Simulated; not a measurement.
This script drives the program through its Python package.

`bde.py`:
```python
"""X-H bond energies of C2H5NOSe without relaxation."""

import dft as az


def total_energy(molecule, charge=0, unpaired=0):
    calc = molecule.calculation().basis(gaussian="def2-SVP").functional("r2scan0")
    if charge:
        calc = calc.charge(charge)
    if unpaired:
        calc = calc.spin("collinear", total=unpaired)
    return calc.run(threads=1, backend="cpu").report["free_energy_ev"]

def without(molecule, index):
    rest = az.Crystal.molecule()
    for i, site in enumerate(molecule.cartesian_sites):
        if i != index:
            rest = rest.atom(site.symbol, site.position_ang)
    return rest

geometry_ang = [
    ("N", [-1.2315, -0.6615, -0.0958]),
    ("C", [0.1346, -0.3208, 0.0835]),
    ("O", [0.7147, -0.9372, 1.165]),
    ("C", [0.6376, 1.0767, -0.1755]),
    ("Se", [1.2307, -0.213, -1.5654]),
    ("H", [-1.8113, -0.1181, 0.6512]),
    ("H", [-1.5782, -0.2111, -1.0123]),
    ("H", [0.8479, -1.8806, 0.9285]),
    ("H", [1.3643, 1.4623, 0.5443]),
    ("H", [-0.2256, 1.752, -0.5205]),
]
molecule = az.Crystal.molecule()
for symbol, xyz in geometry_ang:
    molecule = molecule.atom(symbol, xyz)

whole = total_energy(molecule, 0)
hydrogen = total_energy(az.Crystal.molecule().atom("H", (0, 0, 0)), 0, 1)
print(f"E(molecule) = {whole:.5f} eV, E(H) = {hydrogen:.5f} eV")
for index in [6, 7, 9]:
    radical = total_energy(without(molecule, index), 0, 1)
    print(f"H{index}: homolysis {23.060548 * (radical + hydrogen - whole):.1f} kcal/mol")
    anion = total_energy(without(molecule, index), -1)
    print(f"H{index}: loss of a proton {23.060548 * (anion - whole):.1f} kcal/mol")
```

It is started by `python bde.py`. Estimate its wall time and peak memory on 1 thread of Arm Neoverse V2, with other jobs on the host.

It took about 84 s, with a peak of 0.47 GiB, for 8 runs of the engine.

```console
$ python bde.py
E(molecule) = -71024.50480 eV, E(H) = -13.58464 eV
H6: homolysis 105.0 kcal/mol
H6: loss of a proton 400.6 kcal/mol
H7: homolysis 103.5 kcal/mol
H7: loss of a proton 377.2 kcal/mol
H9: homolysis 105.9 kcal/mol
H9: loss of a proton 406.8 kcal/mol
```

What to keep in mind:
- Total energies depend on the basis set; only differences at equal settings carry meaning.
- The geometry is a force-field or estimated start, not a minimum of this method, and the basis set is short of its limit. All parts are taken at fixed geometry, without zero-point energy.
- The spin-orbit lowering of heavy atoms is left out.
- Anions want diffuse functions, which this basis lacks.
